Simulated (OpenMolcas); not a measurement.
# SeF (Selenium monofluoride): a chain of runs

We compute a series of 8 runs (ROHF/aug-cc-pVTZ, CASSCF(7,6)/aug-cc-pVTZ, CASPT2(7,6)/aug-cc-pVTZ, CASPT2[IPEA 0](7,6)/aug-cc-pVTZ, SC-NEVPT2(7,6)/aug-cc-pVTZ, PC-NEVPT2(7,6)/aug-cc-pVTZ, MC-PDFT[tPBE](7,6)/aug-cc-pVTZ, MC-PDFT[ftPBE](7,6)/aug-cc-pVTZ) of SeF (Selenium monofluoride). 

The results are computed with OpenMolcas 26.06.

1 further run of the same task is left out (set aside as unsound or not needed).

## 1. The structure to begin with

SeF: 2 atoms, total charge 0, spin state doublet. SMILES: `F[Se]`. The F1–Se2 distance was set to 1.998 Å, away from the relaxed value.

Bond lengths: F1–Se2 1.998 Å.

## 2. A single-point energy at ROHF/aug-cc-pVTZ (run 1)

step1.input reads:

```
&GATEWAY
 BasLib
 $CurrDir
 BasisSet
 F.aug-cc-pVTZ....
 F1 0.000000 0.000000 -0.225560 angstrom
 End of Basis
 BasisSet
 Se.aug-cc-pVTZ....
 Se2 0.000000 0.000000 1.772540 angstrom
 End of Basis

&SEWARD

&SCF
 UHF
 Spin
 2
 Scramble
 0.25
 PrOrbitals
 1 2

&RASSCF
 FileOrb
 $Project.UnaOrb
 Spin
 2
 Nactel
 1 0 0
 Inactive
 21
 Ras2
 1
 OutOrbitals
 Canonical
 OrbListing
 Few
```

The basis set aug-cc-pVTZ is read from a file made from the Basis Set Exchange's data (not shown).

Started as:

```sh
$ export MOLCAS_MEM=1860
$ pymolcas step1.input > step1.log
```

What it wrote:

```text
--- Start Module: gateway ---
[...]
--- Stop Module: gateway /rc=_RC_ALL_IS_WELL_ ---
[...]
      Basis functions          105
[...]
--- Start Module: scf ---
[...]
       Convergence after  29 Iterations
[...]
::    Total SCF energy                              -2499.2980532774
[...]
      Total spin, S                                     0.5149191937
[...]
--- Stop Module: scf /rc=_RC_ALL_IS_WELL_ ---
[...]
--- Start Module: rasscf ---
[...]
      Number of active orbitals                  1
[...]
      Spin quantum number                      0.5
[...]
      Active orbitals                            1
[...]
      Number of CSFs                             1
[...]
      Number of root(s) required                 1
[...]
      Convergence after  9 iterations
[...]
      printout of CI-coefficients larger than  0.05 for root  1
      energy=   -2499.292907
      conf/sym  1     Coeff  Weight
             1  u   1.00000 1.00000
      Natural orbitals and occupation numbers for root  1
      sym 1:   1.000000
      ************************************************************************************************************************
      *                                                    Final results                                                     *
[...]
::    RASSCF root number  1 Total energy:  -2499.29290731
[...]
      Total electronic charge=   43.000000
      Total            charge=   -0.000000
[...]
      Dipole Moment (debye):
      Origin of the operator (angstrom)=    0.0000    0.0000    1.3888
                   X=  3.3981E-07               Y= -6.4759E-07               Z=  3.2556E+00           Total=  3.2556E+00
      Quadrupole Moment (debye*angstrom):
[...]
--- Stop Module: rasscf /rc=_RC_ALL_IS_WELL_ ---
[...]
```

Wall time 22 s (1 thread of Intel Xeon Platinum 8259CL at 2.50GHz (Skylake/Cascade Lake), shared host); peak memory 0.6 GiB.

## 3. A single-point energy at CASSCF(7,6)/aug-cc-pVTZ (run 2)

step2.input reads:

```
&GATEWAY
 BasLib = $CurrDir
 BasisSet
 F.aug-cc-pVTZ....
 F1 0.000000 0.000000 -0.225560 angstrom
 End of Basis
 BasisSet
 Se.aug-cc-pVTZ....
 Se2 0.000000 0.000000 1.772540 angstrom
 End of Basis

&SEWARD

&RASSCF
 FileOrb = $CurrDir/step1.RasOrb
 Spin = 2
 Nactel = 7 0 0
 Inactive = 18
 Ras2 = 6
 OrbListing = Few
```

The basis set aug-cc-pVTZ is read from a file made from the Basis Set Exchange's data (not shown).

Started as:

```sh
$ export MOLCAS_MEM=1860
$ pymolcas step2.input > step2.log
```

What it wrote:

```text
--- Start Module: gateway ---
[...]
--- Stop Module: gateway /rc=_RC_ALL_IS_WELL_ ---
--- Start Module: seward ---
[...]
      Basis functions          105
--- Stop Module: seward /rc=_RC_ALL_IS_WELL_ ---
[...]
--- Start Module: rasscf ---
[...]
      Number of active orbitals                  6
[...]
      Spin quantum number                      0.5
[...]
      Active orbitals                            6
[...]
      Number of CSFs                           210
[...]
      Number of root(s) required                 1
[...]
      Convergence after 49 iterations
[...]
      printout of CI-coefficients larger than  0.05 for root  1
      energy=   -2499.365781
      conf/sym  111111     Coeff  Weight
             1  222u00   0.97686 0.95426
            56  202u20   0.15696 0.02464
            68  ud2uud   0.05462 0.00298
            77  022u02   0.05640 0.00318
            97  uu22d0  -0.05165 0.00267
           102  uu2udd  -0.05585 0.00312
      Natural orbitals and occupation numbers for root  1
      sym 1:   1.977126   1.934078   1.997951   1.005228   0.068172   0.017446
      ************************************************************************************************************************
      *                                                    Final results                                                     *
[...]
::    RASSCF root number  1 Total energy:  -2499.36578077
[...]
      Total electronic charge=   43.000000
      Total            charge=   -0.000000
[...]
      Dipole Moment (debye):
      Origin of the operator (angstrom)=    0.0000    0.0000    1.3888
                   X=  2.9596E-05               Y= -4.7131E-05               Z=  2.3417E+00           Total=  2.3417E+00
      Quadrupole Moment (debye*angstrom):
[...]
--- Stop Module: rasscf /rc=_RC_ALL_IS_WELL_ ---
[...]
```

Run time: 32 s. Hardware: 1 thread of Intel Xeon Platinum 8259CL at 2.50GHz (Skylake/Cascade Lake), shared host; peak memory 0.6 GiB.

Runs 3 to 7 aren't shown in full; the table further down has their settings and results.

## 4. The energy at MC-PDFT[ftPBE](7,6)/aug-cc-pVTZ (run 8)

step8.inp reads:

```
* FSe MC-PDFT
&GATEWAY
BasLib=$CurrDir
BasisSet
F.aug-cc-pVTZ....
F1 0.000000 0.000000 -0.225560 angstrom
End of Basis
BasisSet
Se.aug-cc-pVTZ....
Se2 0.000000 0.000000 1.772540 angstrom
End of Basis
&SEWARD
&RASSCF
FileOrb=$CurrDir/step2.RasOrb
Spin=2
Nactel=7 0 0
Inactive=18
Ras2=6
OrbListing=Few
&MCPDFT
KSDFT=FT:PBE
```

The basis set aug-cc-pVTZ is read from a file made from the Basis Set Exchange's data (not shown).

Started as:

```sh
$ export MOLCAS_MEM=1860
$ pymolcas step8.inp > step8.log
```

What it wrote:

```text
--- Start Module: gateway ---
[...]
--- Stop Module: gateway /rc=_RC_ALL_IS_WELL_ ---
[...]
      Basis functions          105
[...]
--- Start Module: rasscf ---
[...]
      Number of active orbitals                  6
[...]
      Spin quantum number                      0.5
[...]
      Active orbitals                            6
[...]
      Number of CSFs                           210
[...]
      Number of root(s) required                 1
[...]
      Convergence after  5 iterations
[...]
      printout of CI-coefficients larger than  0.05 for root  1
      energy=   -2499.365781
      conf/sym  111111     Coeff  Weight
             1  222u00   0.97686 0.95426
            56  202u20   0.15695 0.02463
            68  ud2uud   0.05462 0.00298
            77  022u02   0.05640 0.00318
            97  uu22d0  -0.05165 0.00267
           102  uu2udd  -0.05585 0.00312
      Natural orbitals and occupation numbers for root  1
      sym 1:   1.977125   1.934081   1.997951   1.005228   0.068169   0.017446
      ************************************************************************************************************************
      *                                                    Final results                                                     *
[...]
::    RASSCF root number  1 Total energy:  -2499.36578079
[...]
      Total electronic charge=   43.000000
      Total            charge=   -0.000000
[...]
      Dipole Moment (debye):
      Origin of the operator (angstrom)=    0.0000    0.0000    1.3888
                   X= -8.5834E-06               Y=  2.9376E-05               Z=  2.3418E+00           Total=  2.3418E+00
      Quadrupole Moment (debye*angstrom):
[...]
--- Stop Module: rasscf /rc=_RC_ALL_IS_WELL_ ---
[...]
--- Start Module: mcpdft ---
[...]
::    MCPDFT root number  1 Total energy:  -2501.23396125
[...]
```

It took 11 s on 1 thread of Intel Xeon Platinum 8259CL at 2.50GHz (Skylake/Cascade Lake), shared host; peak memory 0.6 GiB.

## 5. All runs side by side

| run | level | scramble | active rule | energy (Eh) | dipole moment (D) of the reference | wall time |
| --- | --- | --- | --- | --- | --- | --- |
| 1 | ROHF/aug-cc-pVTZ | 0.25 | – | -2499.292907 | 3.26 | 22 s |
| 2 | CASSCF(7,6)/aug-cc-pVTZ | – | frontier window | -2499.365781 | 2.34 | 32 s |
| 3 | CASPT2(7,6)/aug-cc-pVTZ | – | frontier window | -2499.756906 | 2.34 | 14 s |
| 4 | CASPT2[IPEA 0](7,6)/aug-cc-pVTZ | – | frontier window | -2499.762301 | 2.34 | 14 s |
| 5 | SC-NEVPT2(7,6)/aug-cc-pVTZ | – | frontier window | -2499.754314 | 2.34 | 11 s |
| 6 | PC-NEVPT2(7,6)/aug-cc-pVTZ | – | frontier window | -2499.756744 | 2.34 | 11 s |
| 7 | MC-PDFT[tPBE](7,6)/aug-cc-pVTZ | – | frontier window | -2500.915033 | 2.34 | 11 s |
| 8 | MC-PDFT[ftPBE](7,6)/aug-cc-pVTZ | – | frontier window | -2501.233961 | 2.34 | 11 s |

## 6. Outcome

```
                                                              quantity           value
                  run 8, MC-PDFT[ftPBE](7,6)/aug-cc-pVTZ: total energy  -2501.23396 Eh
run 8, MC-PDFT[ftPBE](7,6)/aug-cc-pVTZ: dipole moment (CASSCF density)          2.34 D
```

Below the ROHF energy at the same shape and in the same basis (aug-cc-pVTZ): CASSCF(7,6) -72.9 mEh; CASPT2(7,6) -464.0 mEh; CASPT2[IPEA 0](7,6) -469.4 mEh; SC-NEVPT2(7,6) -461.4 mEh; PC-NEVPT2(7,6) -463.8 mEh. Active-space methods hold only the correlation inside their space unless a perturbation or CI step follows. All runs together took 2.1 min, the longest 32 s.
